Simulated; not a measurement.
# LaB3H: what a guessed cell relaxes into, part 2 of 2

Aim: relax a trial structure of LaB3H and see where it ends.

DFT PBE, scalar-relativistic, plane waves, PAW.

## 4. Relaxation on the finer mesh

The end of the coarse run is made exact in the group found at a tolerance of 0.06 Å and reduced to its primitive cell.

Input file input.yaml:

```yaml
crystal:
  lattice:
    - [3.5622814585, 0.0, 0.0]
    - [0.0, 3.5622814585, 0.0]
    - [0.0, 0.0, 7.2794217951]
  atoms:
    - { symbol: La, position: [0.0, 0.0, 0.0] }
    - { symbol: B, position: [0.0, 0.0, 0.6135491844] }
    - { symbol: B, position: [0.0, 0.0, 0.3864508156] }
    - { symbol: B, position: [0.5, 0.5, 0.0] }
    - { symbol: H, position: [0.5, 0.5, 0.5] }
basis:
  ecutwfc: 420
kpoints:
  mp_grid: { grid: [10, 10, 6] }
hamiltonian:
  xc: pbe
scf:
  occupations: { method: gaussian, width: 0.1 }
output:
  forces: true
  stress: true
  eigenvalues: true
relax:
  adjacent_minimum: "off"
  f_tol: 0.01
  max_steps: 80
  cell: { stress_tol: 0.05 }
```

Command:

```console
> dft run input.yaml --threads 1 --pin off --max-ram 2560MiB --backend cpu --events-out ev --progress --plain --runs-dir out
```

Output:

```text
Warning: RAYON_NUM_THREADS=1 ignored (pool sized by the plan → 1); use --threads N
Engine: dft, aarch64-unknown-linux-gnu
Pseudopotentials: kind: paw
Pseudopotential: La, paw, valence charge 11, recommended cutoff 420 eV (normal), La.paw
Pseudopotential: B, paw, valence charge 3, recommended cutoff 420 eV (normal), B.paw
Pseudopotential: H, paw, valence charge 1, recommended cutoff 420 eV (normal), H.paw
Functional definition: PBE
  parameter kappa = 0.804
  parameter beta = 0.06672455060314922
  exchange = pbe_x(kappa = kappa, mu = beta*pi^2/3)
  correlation = pbe_c(beta = beta)
Crystal: 5 atoms, lattice volume = 92.375 Å³
Basis set: ecut = 420 eV, 1805 PW (Γ), exchange–correlation on 48×48×100 points (8 copies of the dense FFT grid, shifted against one another)
Bands: 16, of which v1, the nominal top of the filled ones, is band 11 counted from 1 (10 counted from 0)
Symmetry: 16 space group operations
Space group: P4/mmm (ITA 123), of the structure as read, at distance tolerance 4.5e-5 Å
k-points: 84 of 600
Non-local potential: La, projectors of the file, l = 0: 3, l = 1: 2, l = 2: 2, l = 3: 3
Non-local potential: B, projectors of the file, l = 0: 2, l = 1: 2, l = 2: 1
Non-local potential: H, projectors of the file, l = 0: 2, l = 1: 1
PAW form: soft (Blöchl's): semilocal exchange-correlation on the pseudo side does not see the compensation charge
PAW one-centre angular grid: La, 590 points (default); XC on 64 Gauss nodes
PAW one-centre angular grid: B, 110 points (default); XC on 64 Gauss nodes
PAW one-centre angular grid: H, 110 points (default); XC on 64 Gauss nodes
Initial density: superposition of atomic densities (neutral atoms: chi_scale 0, normalization atom), corrected by the library's trained network
Initial wavefunctions: pseudopotential atomic-orbital guess
Functional: x = pbe(κ = 0.804, μ = 0.2195149727645171), c = pbe(β = 0.06672455060314922)
SCF iter   1: F=—  HF=-6723.596771 eV  |F-HF|=—  |Δ(HF+E_count)|=         —  Δρ=1.09e-2  dr2=2.29e-1  ethr=1.77e-3  ⟨swp⟩=4.2  Hψ=6669  notcnv=0
preconditioner: auto → Kerker (q_TF=auto, 2.131 Å⁻¹)  [metal: Δε(μ)=0.018 eV  Ē_g=8.475 eV  σ=0.100 eV  W_gap=0.10  n_scr=16 (ndim 8)  ℏωp=16.8 eV  f_vac=0.000  D(μ)=3.73/eV (n_scr^D=38)]
SCF iter   2: F=—  HF=-6723.570139 eV  |F-HF|=—  |Δ(HF+E_count)|=   2.66e-2  Δρ=6.20e-3  dr2=7.71e-2  ethr=1.09e-3  ⟨swp⟩=2.0  Hψ=2221  notcnv=0  defer=36
SCF iter   3: F=—  HF=-6723.558225 eV  |F-HF|=—  |Δ(HF+E_count)|=   1.19e-2  Δρ=1.25e-3  dr2=2.48e-3  ethr=3.67e-4  ⟨swp⟩=2.2  Hψ=1798  notcnv=0  defer=36
SCF iter   4: F=—  HF=-6723.558325 eV  |F-HF|=—  |Δ(HF+E_count)|=   9.98e-5  Δρ=5.47e-4  dr2=3.61e-4  ethr=1.18e-5  ⟨swp⟩=2.0  Hψ=1871  notcnv=0  defer=38
SCF iter   5: F=—  HF=-6723.558367 eV  |F-HF|=—  |Δ(HF+E_count)|=   4.25e-5  Δρ=9.29e-5  dr2=1.65e-5  ethr=1.72e-6  ⟨swp⟩=2.4  Hψ=1911  notcnv=0  defer=38
SCF iter   6: F=—  HF=-6723.558414 eV  |F-HF|=—  |Δ(HF+E_count)|=   4.68e-5  Δρ=2.58e-5  dr2=1.23e-6  ethr=7.85e-8  ⟨swp⟩=2.3  Hψ=1881  notcnv=0  defer=40
SCF iter   7: F=-6723.558415 eV  HF=-6723.558415 eV  |F-HF|=2.64e-8  |Δ(HF+E_count)|=   5.98e-7  Δρ=6.46e-6  dr2=6.27e-8  ethr=4.76e-10  ⟨swp⟩=6.7  Hψ=6745  notcnv=0
SCF 1 converged in 7 iterations: F = -6723.558415 eV  dr2 = 6.27e-8
relax step   1: F+E_penalty+E_count = -6723.55841453 eV  Δ(F+E_penalty+E_count) = +0.000e0 eV  max|allowed force component| = 7.396e-2 eV/Å  Δτ_max = 0.0000 Å  P = +0.065 GPa  Ω = 92.375 Å³  (7 SCF iters, dr2 threshold 1.00e-7 eV, accepted)
Crystal: 5 atoms, lattice volume = 92.507 Å³
Basis set: ecut = 420 eV, 1797 PW (Γ), exchange–correlation on 48×48×100 points (8 copies of the dense FFT grid, shifted against one another)
Initial density: handed on by an earlier stage of this run
Initial wavefunctions: those handed on with the density
iter 1 solved again at ethr=1.23e-4 eV; its pass at ethr=3.10e-3 eV (dr2=2.58e-2 eV) is discarded
SCF iter   1: F=—  HF=-6723.562178 eV  |F-HF|=—  |Δ(HF+E_count)|=         —  Δρ=2.56e-3  dr2=2.59e-2  ethr=1.23e-4  ⟨swp⟩=1.0  Hψ=10673  notcnv=0
preconditioner: auto → Kerker (q_TF=auto, 2.131 Å⁻¹)  [metal: Δε(μ)=0.006 eV  Ē_g=8.466 eV  σ=0.100 eV  W_gap=0.04  n_scr=16 (ndim 8)  ℏωp=16.8 eV  f_vac=0.000  D(μ)=4.39/eV (n_scr^D=38)]
SCF iter   2: F=—  HF=-6723.560271 eV  |F-HF|=—  |Δ(HF+E_count)|=   1.91e-3  Δρ=1.08e-3  dr2=4.69e-3  ethr=1.23e-4  ⟨swp⟩=1.0  Hψ=1344  notcnv=0
SCF iter   3: F=—  HF=-6723.559873 eV  |F-HF|=—  |Δ(HF+E_count)|=   3.98e-4  Δρ=2.27e-4  dr2=3.61e-5  ethr=2.23e-5  ⟨swp⟩=1.0  Hψ=1344  notcnv=0
SCF iter   4: F=—  HF=-6723.559925 eV  |F-HF|=—  |Δ(HF+E_count)|=   5.23e-5  Δρ=5.58e-5  dr2=7.53e-6  ethr=1.72e-7  ⟨swp⟩=2.2  Hψ=1906  notcnv=0
iter 5 did not close the SCF: its close was put off for the readings that it lacked (scf_convergence_deferred on its scf_iter line)
SCF iter   5: F=-6723.559926 eV  HF=-6723.559926 eV  |F-HF|=1.13e-7  |Δ(HF+E_count)|=   2.31e-7  Δρ=1.61e-5  dr2=4.06e-7  ethr=3.59e-8  ⟨swp⟩=1.0  Hψ=1353  notcnv=0
SCF iter   6: F=-6723.559926 eV  HF=-6723.559926 eV  |F-HF|=4.22e-9  |Δ(HF+E_count)|=   6.33e-8  Δρ=3.49e-6  dr2=1.67e-8  ethr=1.93e-9  ⟨swp⟩=4.0  Hψ=6363  notcnv=0
SCF 2 converged in 6 iterations: F = -6723.559926 eV  dr2 = 1.67e-8
relax step   2: F+E_penalty+E_count = -6723.55992572 eV  Δ(F+E_penalty+E_count) = -1.511e-3 eV  max|allowed force component| = 9.321e-2 eV/Å  Δτ_max = 0.0045 Å  P = +0.114 GPa  Ω = 92.507 Å³  energy of the carried Pulay correction = -6.057e-5 eV  (6 SCF iters, dr2 threshold 5.00e-7 eV, accepted)
Crystal: 5 atoms, lattice volume = 92.988 Å³
iter 1 solved again at ethr=4.47e-5 eV; its pass at ethr=3.10e-3 eV (dr2=9.40e-3 eV) is discarded
SCF iter   1: F=—  HF=-6723.560788 eV  |F-HF|=—  |Δ(HF+E_count)|=         —  Δρ=1.25e-3  dr2=9.30e-3  ethr=4.47e-5  ⟨swp⟩=1.0  Hψ=9881  notcnv=0
preconditioner: auto → Kerker (q_TF=auto, 2.129 Å⁻¹)  [metal: Δε(μ)=0.008 eV  Ē_g=8.466 eV  σ=0.100 eV  W_gap=0.04  n_scr=16 (ndim 8)  ℏωp=16.8 eV  f_vac=0.000  D(μ)=4.65/eV (n_scr^D=38)]
SCF iter   2: F=—  HF=-6723.560239 eV  |F-HF|=—  |Δ(HF+E_count)|=   5.49e-4  Δρ=5.59e-4  dr2=1.87e-3  ethr=4.43e-5  ⟨swp⟩=1.0  Hψ=1344  notcnv=0
SCF iter   3: F=—  HF=-6723.560100 eV  |F-HF|=—  |Δ(HF+E_count)|=   1.38e-4  Δρ=1.08e-4  dr2=1.38e-5  ethr=8.90e-6  ⟨swp⟩=1.0  Hψ=1344  notcnv=0
SCF iter   4: F=—  HF=-6723.560150 eV  |F-HF|=—  |Δ(HF+E_count)|=   4.98e-5  Δρ=3.09e-5  dr2=2.05e-6  ethr=6.59e-8  ⟨swp⟩=2.2  Hψ=1823  notcnv=0
iter 5 did not close the SCF: its close was put off for the readings that it lacked (scf_convergence_deferred on its scf_iter line)
SCF iter   5: F=-6723.560150 eV  HF=-6723.560150 eV  |F-HF|=2.18e-7  |Δ(HF+E_count)|=   1.20e-7  Δρ=1.18e-5  dr2=3.28e-7  ethr=9.75e-9  ⟨swp⟩=1.2  Hψ=1399  notcnv=0
SCF iter   6: F=-6723.560150 eV  HF=-6723.560150 eV  |F-HF|=2.98e-9  |Δ(HF+E_count)|=   4.55e-9  Δρ=2.87e-6  dr2=1.25e-8  ethr=1.56e-9  ⟨swp⟩=3.8  Hψ=5459  notcnv=0
SCF 3 converged in 6 iterations: F = -6723.560150 eV  dr2 = 1.25e-8
relax step   3: F+E_penalty+E_count = -6723.56015035 eV  Δ(F+E_penalty+E_count) = -2.246e-4 eV  max|allowed force component| = 3.403e-2 eV/Å  Δτ_max = 0.0045 Å  P = -0.000 GPa  Ω = 92.988 Å³  energy of the carried Pulay correction = -2.798e-4 eV  (6 SCF iters, dr2 threshold 5.00e-7 eV, accepted)
Crystal: 5 atoms, lattice volume = 92.916 Å³
iter 1 solved again at ethr=1.90e-6 eV; its pass at ethr=3.10e-3 eV (dr2=3.99e-4 eV) is discarded
SCF iter   1: F=—  HF=-6723.560193 eV  |F-HF|=—  |Δ(HF+E_count)|=         —  Δρ=2.69e-4  dr2=3.98e-4  ethr=1.90e-6  ⟨swp⟩=1.0  Hψ=9641  notcnv=0
preconditioner: auto → Kerker (q_TF=auto, 2.129 Å⁻¹)  [metal: Δε(μ)=0.005 eV  Ē_g=8.474 eV  σ=0.100 eV  W_gap=0.03  n_scr=16 (ndim 8)  ℏωp=16.8 eV  f_vac=0.000  D(μ)=4.93/eV (n_scr^D=46)]
SCF iter   2: F=—  HF=-6723.560171 eV  |F-HF|=—  |Δ(HF+E_count)|=   2.16e-5  Δρ=1.26e-4  dr2=8.42e-5  ethr=1.89e-6  ⟨swp⟩=1.0  Hψ=1344  notcnv=0
SCF iter   3: F=—  HF=-6723.560214 eV  |F-HF|=—  |Δ(HF+E_count)|=   4.24e-5  Δρ=2.38e-5  dr2=1.07e-6  ethr=4.01e-7  ⟨swp⟩=1.0  Hψ=1344  notcnv=0
SCF iter   4: F=—  HF=-6723.560214 eV  |F-HF|=—  |Δ(HF+E_count)|=   4.35e-7  Δρ=5.05e-6  dr2=2.20e-8  ethr=5.09e-9  ⟨swp⟩=2.1  Hψ=1666  notcnv=0
iter 5 did not close the SCF: its close was put off for the readings that it lacked (scf_convergence_deferred on its scf_iter line)
SCF iter   5: F=-6723.560214 eV  HF=-6723.560214 eV  |F-HF|=4.58e-10  |Δ(HF+E_count)|=   4.89e-9  Δρ=1.38e-6  dr2=2.86e-9  ethr=1.05e-10  ⟨swp⟩=2.3  Hψ=1916  notcnv=0
SCF iter   6: F=-6723.560214 eV  HF=-6723.560214 eV  |F-HF|=1.09e-11  |Δ(HF+E_count)|=  4.92e-10  Δρ=3.36e-7  dr2=1.45e-10  ethr=1.36e-11  ⟨swp⟩=1.8  Hψ=4131  notcnv=0
SCF 4 converged in 6 iterations: F = -6723.560214 eV  dr2 = 1.45e-10
relax step   4: F+E_penalty+E_count = -6723.56021427 eV  Δ(F+E_penalty+E_count) = -6.392e-5 eV  max|allowed force component| = 3.427e-3 eV/Å  Δτ_max = 0.0009 Å  P = +0.009 GPa  Ω = 92.916 Å³  energy of the carried Pulay correction = -2.473e-4 eV  (6 SCF iters, dr2 threshold 7.24e-8 eV, accepted)
Initial wavefunctions: pseudopotential atomic-orbital guess (no wavefunctions were taken with the density)
iter 1 solved again at ethr=2.05e-7 eV; its pass at ethr=3.10e-3 eV (dr2=4.30e-5 eV) is discarded
SCF iter   1: F=—  HF=-6723.560366 eV  |F-HF|=—  |Δ(HF+E_count)|=         —  Δρ=1.99e-5  dr2=2.90e-8  ethr=2.05e-7  ⟨swp⟩=3.4  Hψ=10252  notcnv=0
eigensolver tolerance schedule: the retry pair's looser diagonalisation over-reported the residual by 1480.67 of it (diagonalisation noise at 0.11 of the residual, at the tolerance the schedule requests for it); recorded, not acted on — ethr = c·dr2/N_el stays at c = 1.0e-1
preconditioner: auto → Kerker (q_TF=auto, 2.129 Å⁻¹)  [metal: Δε(μ)=0.005 eV  Ē_g=8.474 eV  σ=0.100 eV  W_gap=0.03  n_scr=16 (ndim 8)  ℏωp=16.8 eV  f_vac=0.000  D(μ)=4.88/eV (n_scr^D=46)]
SCF iter   2: F=—  HF=-6723.560418 eV  |F-HF|=—  |Δ(HF+E_count)|=   5.13e-5  Δρ=1.05e-5  dr2=7.54e-9  ethr=1.38e-10  ⟨swp⟩=2.8  Hψ=2537  notcnv=0
SCF iter   3: F=—  HF=-6723.560419 eV  |F-HF|=—  |Δ(HF+E_count)|=   8.65e-7  Δρ=8.64e-7  dr2=2.81e-10  ethr=3.59e-11  ⟨swp⟩=2.0  Hψ=1902  notcnv=0
iter 4 did not close the SCF: its close was put off for the readings that it lacked (scf_convergence_deferred on its scf_iter line)
SCF iter   4: F=-6723.560419 eV  HF=-6723.560419 eV  |F-HF|=1.06e-10  |Δ(HF+E_count)|=   1.90e-9  Δρ=2.15e-7  dr2=2.59e-11  ethr=1.34e-12  ⟨swp⟩=2.0  Hψ=2134  notcnv=0
iter 5 did not close the SCF: its close was put off for the readings that it lacked (scf_convergence_deferred on its scf_iter line)
SCF iter   5: F=-6723.560419 eV  HF=-6723.560419 eV  |F-HF|=3.64e-12  |Δ(HF+E_count)|=  1.18e-10  Δρ=4.17e-8  dr2=1.50e-12  ethr=1.00e-12  ⟨swp⟩=1.0  Hψ=1344  notcnv=0
iter 6 did not close the SCF: its close was put off for the readings that it lacked (scf_convergence_deferred on its scf_iter line)
SCF iter   6: F=-6723.560419 eV  HF=-6723.560419 eV  |F-HF|=4.55e-12  |Δ(HF+E_count)|=  2.73e-12  Δρ=1.76e-8  dr2=2.81e-13  ethr=1.00e-12  ⟨swp⟩=1.0  Hψ=1344  notcnv=0
iter 7 did not close the SCF: its close was put off for the readings that it lacked (scf_convergence_deferred on its scf_iter line)
SCF iter   7: F=-6723.560419 eV  HF=-6723.560419 eV  |F-HF|=5.46e-12  |Δ(HF+E_count)|=  4.55e-12  Δρ=5.26e-9  dr2=3.17e-14  ethr=1.00e-12  ⟨swp⟩=1.0  Hψ=1344  notcnv=0
SCF iter   8: F=-6723.560419 eV  HF=-6723.560419 eV  |F-HF|=2.73e-12  |Δ(HF+E_count)|=  1.82e-12  Δρ=1.33e-9  dr2=1.92e-15  ethr=1.00e-12  ⟨swp⟩=2.9  Hψ=4843  notcnv=0
SCF 5 converged in 8 iterations: F = -6723.560419 eV  dr2 = 1.92e-15
relax step   5: F+E_penalty+E_count = -6723.56041853 eV  Δ(F+E_penalty+E_count) = -2.043e-4 eV  max|allowed force component| = 3.318e-3 eV/Å  Δτ_max = 0.0000 Å  P = +0.011 GPa  Ω = 92.916 Å³  stress off target by 2.06e-2 GPa  SCF on the basis re-selected at this cell (its energy is not comparable with the rows above)  (8 SCF iters)
basis re-selected at this cell: Δ(F+E_penalty+E_count) = -2.043e-4 eV, ΔP = +0.002 GPa vs the last step (what re-selecting the basis moved, of the pressure what is left beyond the Pulay correction that the steps carried, after the strain that the cell walked since its last selection, with what the two solves' SCF thresholds leave and, on support functions, any second-order correction that the steps lacked; it is no measure of the basis error at this ecutwfc). This SCF's stress stands 2.06e-2 GPa from its target on what of the cell is left free (relax.cell.stress_tol is 5.00e-2 GPa) and its largest allowed force component is 3.32e-3 eV/Å (relax.f_tol is 1.00e-2 eV/Å): within both
SCF converged after 8 iterations
Free energy (F): -6723.560419 eV
Harris-Foulkes:  -6723.560419 eV  (|F-HF|=2.73e-12)
Internal energy: -6723.536035 eV  (E = F + TS)
E sigma→0 (E₀):  -6723.548227 eV
Entropy (-TS):   -0.024384 eV (-4.877 meV/atom)
Fermi energy:    4.489645 eV
--- Per-component energies (eV) ---
  E_band       = -99.283376
  E_kinetic    = 322.088711
  E_local      = -748.871267  (includes V_loc(G=0)·N_el)
  E_nonlocal   = 140.614181
  E_hartree    = 258.448554
  E_xc         = -233.739814
  E_vxc        = -258.997806  (∫ρ·V_xc dr)
  E_paw        = -5651.818756  (= ΣΔE_a)
  E_vpaw       = -71.013466  (= ΣTr[D̂ρ^β])
  E_aug_tail   = -0.000837  (compensation charges beyond the density's cutoff)
  E_ewald      = -810.256807
  E_smearing   = -0.024384  (= −TS)
  E_closure    = 0.000000  (closes the sum)
  Σ components = -6723.560419   (vs F -6723.560419, Δ=0.00e0)
--- Forces (eV/Å), atoms counted from 1 ---
  atom   1  La     0.00000000    -0.00000000     0.00000000
  atom   2  B     -0.00000000     0.00000000     0.00331801
  atom   3  B      0.00000000    -0.00000000    -0.00331801
  atom   4  B      0.00000000     0.00000000     0.00000000
  atom   5  H     -0.00000000     0.00000000     0.00000000
  max |Σ_I F_I| component: 4.34e-19 eV/Å
--- Stress (GPa, compression-positive) ---
        0.006677      -0.000000       0.000000
       -0.000000       0.006677       0.000000
        0.000000       0.000000       0.020554
  P = ⅓ Tr σ = 0.0113 GPa (0.113 kbar)
--- Band table (eV; the first three rows and the last of 84) ---
  k-point 0: bands = ["-27.0332", "-10.7721", "-10.5070", "-10.5070", "-3.8681", "-1.6378", "1.7489", "2.9043", "4.6335", "4.7697", "5.2849", "5.6085", "5.6085", "5.7031", "5.7031", "7.5707"]
  k-point 1: bands = ["-27.0332", "-10.7732", "-10.5070", "-10.5070", "-3.8380", "-1.6536", "1.4563", "3.1913", "4.6340", "4.8397", "5.3423", "5.6018", "5.6018", "5.6801", "5.6801", "7.5697"]
  k-point 2: bands = ["-27.0332", "-10.7753", "-10.5070", "-10.5070", "-3.7747", "-1.6892", "1.0728", "3.5072", "4.6352", "5.0545", "5.4668", "5.5760", "5.5760", "5.6505", "5.6505", "7.5679"]
  k-point 83: bands = ["-26.7746", "-11.5892", "-11.5892", "-10.4602", "-2.3290", "-1.8203", "2.3422", "3.2726", "3.2726", "3.5281", "5.2667", "5.4144", "6.5026", "6.5026", "7.0373", "7.0373"]
--- Relaxed structure (4 steps of the walk, 4 accepted, 1 SCFs on fresh bases) ---
  F+E_penalty+E_count = -6723.56041853 eV   max|allowed force component| = 3.318e-3 eV/Å   (the final SCF, on the basis selected at the relaxed cell)
  cell:  # Å, volume = 92.9164 Å³
    - [3.5818803399898123, 0.0, -1.9540312515377045e-33]
    - [0.0, 3.5818803399898123, 1.0623859231661305e-33]
    - [-3.837939544330974e-33, 2.1709557018437834e-33, 7.242198301656949]
  atoms:
    - { symbol: La, position: [1.401009920594623e-33, 1.9799014162972895e-36, -2.3830511884123844e-20] }
    - { symbol: B, position: [-1.7957653048445316e-33, -3.431829121580654e-37, 0.6136819239251168] }
    - { symbol: B, position: [-2.55266841695221e-33, -3.4318291215810816e-37, 0.38631807607488305] }
    - { symbol: B, position: [0.5, 0.5, -2.3830511884123847e-20] }
    - { symbol: H, position: [0.5, 0.5, 0.4999999999999999] }
```

Wall time 79 s (1 thread of Arm Neoverse N1, shared host); peak memory 0.43 GiB.

Step by step:

| step | E - E(step 1) (eV/cell) | largest force component (eV/Å) | pressure (GPa) | volume (Å³) |
| --- | --- | --- | --- | --- |
| 1 | 0.0000 | 0.0740 | 0.07 | 92.37 |
| 2 | -0.0015 | 0.0932 | 0.11 | 92.51 |
| 3 | -0.0017 | 0.0340 | 0.00 | 92.99 |
| 4 | -0.0018 | 0.0034 | 0.01 | 92.92 |
| 5 | -0.0020 | 0.0033 | 0.01 | 92.92 |

Step 1 is the start. Step 5 repeats the geometry before it on a plane-wave basis chosen anew for that cell, so its energy need not be comparable with the rows above.

|  | before | after | change |
| --- | --- | --- | --- |
| a (Å) | 3.562 | 3.582 | +0.6 % |
| b (Å) | 3.562 | 3.582 | +0.6 % |
| c (Å) | 7.279 | 7.242 | -0.5 % |
| volume (Å³/atom) | 18.47 | 18.58 | +0.6 % |
| shortest distance (Å) | 1.653 | 1.647 | -0.4 % |
| space group (0.01 Å) | P4/mmm | P4/mmm | same |

Forces and stress were held to the start's 16 operations: a distortion of lower symmetry was not tested.

## 5. Results

The summary covers parts 1 to 2. Changes of volume or cell count from the first structure of part 1.

```
                                                              quantity                                                                      value
                                symmetry at the end (tolerance 0.05 Å)                                               space group P4/mmm (No. 123)
                                                     conventional cell  a = 3.582 Å, b = 3.582 Å, c = 7.242 Å, α = 90.00°, β = 90.00°, γ = 90.00°
                                                                volume                                                              18.58 Å³/atom
energy over the elements (uncorrected; H, N, O, F and Cl as molecules)                                                              +2.03 eV/atom
                                                       gap on the mesh                                                               none (metal)
```

In words: The space group P4/mmm (No. 123) is kept, and the volume per atom grows by 79.0 % from the first guess. With a positive formation energy it can't be a ground state. No finished test with a distortion of lower symmetry is shown, so the end may be a saddle point. The runs treat La without spin-orbit coupling.
